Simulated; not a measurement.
# GaNi: properties at the relaxed cell

An exercise on one series of results from a longer session: the logs are not shown, and one member is left open.

Method: DFT PBE, scalar-relativistic, plane waves, PAW.

### The system as given

The structure is cubic, space group Pm-3m (No. 221). Conventional cell: a = 2.918 Å, b = 2.918 Å, c = 2.918 Å, α = 90.00°, β = 90.00°, γ = 90.00°. Ga (site symmetry m-3m) has 8 Ni at 2.53 Å as nearest neighbours. Ni (site symmetry m-3m) is surrounded by 8 Ga at 2.53 Å.

Structure file:

```cif
data_structure
_symmetry_space_group_name_H-M 'P 1'
_symmetry_Int_Tables_number 1
_cell_length_a 2.9181
_cell_length_b 2.9181
_cell_length_c 2.9181
_cell_angle_alpha 90.000
_cell_angle_beta 90.000
_cell_angle_gamma 90.000
_cell_volume 24.85
loop_
_atom_site_label
_atom_site_type_symbol
_atom_site_fract_x
_atom_site_fract_y
_atom_site_fract_z
_atom_site_occupancy
Ga1 Ga 0.00000 0.00000 0.00000 1
Ni1 Ni 0.50000 0.50000 0.50000 1
```

This cell was relaxed beforehand with the same method: volume 12.42 Å³/atom, gap on the mesh none (metal).

Set-up of the first run:

input.yaml reads:

```yaml
crystal:
  lattice:
    - [2.9180960547, 0.0, 0.0]
    - [0.0, 2.9180960547, 0.0]
    - [0.0, 0.0, 2.9180960547]
  atoms:
    - { symbol: Ga, position: [0.0, 0.0, 0.0] }
    - { symbol: Ni, position: [0.5, 0.5, 0.5] }
basis:
  ecutwfc: 420
kpoints:
  mp_grid: { grid: [14, 14, 14] }
  band_path:
    path:
      - [[0.0, 0.0, 0.0], [0.0, 0.5, 0.0], [0.5, 0.5, 0.0], [0.0, 0.0, 0.0], [0.5, 0.5, 0.5], [0.0, 0.5, 0.0]]
      - [[0.5, 0.5, 0.5], [0.5, 0.5, 0.0]]
    npoints: 14
hamiltonian:
  xc: pbe
scf:
  occupations: { method: gaussian, width: 0.1 }
  n_extra_bands: 6
output:
  forces: true
  stress: true
  eigenvalues: true
  populations: true
  dos: { projected: true, de: 0.02, nscf_kmesh: { grid: [21, 21, 21] } }
  bader: true
  write_density: true
  write_potential: true
  elf: true
  volumetric_format: npy
```

Started as:

```bash
$ dft run input.yaml --threads 1 --pin off --max-ram 2560MiB --backend cpu --events-out ev --progress --plain --runs-dir out
```

Steps of the session up to this table: Static run: bands, density of states and charges; The cell under PBEsol; Relaxing with LDA; The cell under PBE+D3(BJ).

One table of the session follows, with a row left open; its other results are not shown here.

| functional | a (Å) | b (Å) | c (Å) | volume (Å³/atom) |
| --- | --- | --- | --- | --- |
| PBE | 2.918 | 2.918 | 2.918 | 12.42 |
| PBEsol | 2.873 | 2.873 | 2.873 | 11.86 |
| LDA | 2.841 | 2.841 | 2.841 | 11.47 |
| PBE+D3(BJ) | ? | ? | ? | ? |

Q: Estimate the row for PBE+D3(BJ) from the others.

**Answer.** a (Å): 2.882; b (Å): 2.882; c (Å): 2.882; volume (Å³/atom): 11.97. In the column «a (Å)» it lies between PBEsol (2.873) and PBE (2.918).

Caveats from the session: PBE+D3(BJ) comes nearest to the reported cell (-0.4 %), which holds thermal expansion that these runs lack. The final runs have no spin polarisation, so no magnetic state was tried and one may lie lower.

Wall time of the runs with 2 atoms in the input, where recorded: LDA cell relaxation, 17 s; PBEsol cell relaxation, 18 s; PBE cell relaxation, 18 s; PBE+D3(BJ) cell relaxation, 18 s; PBE single point, 27 s. They ran on one thread of Arm Neoverse V1. Each time covers all that its run computed. The hosts were shared with other jobs. The program was a development build.
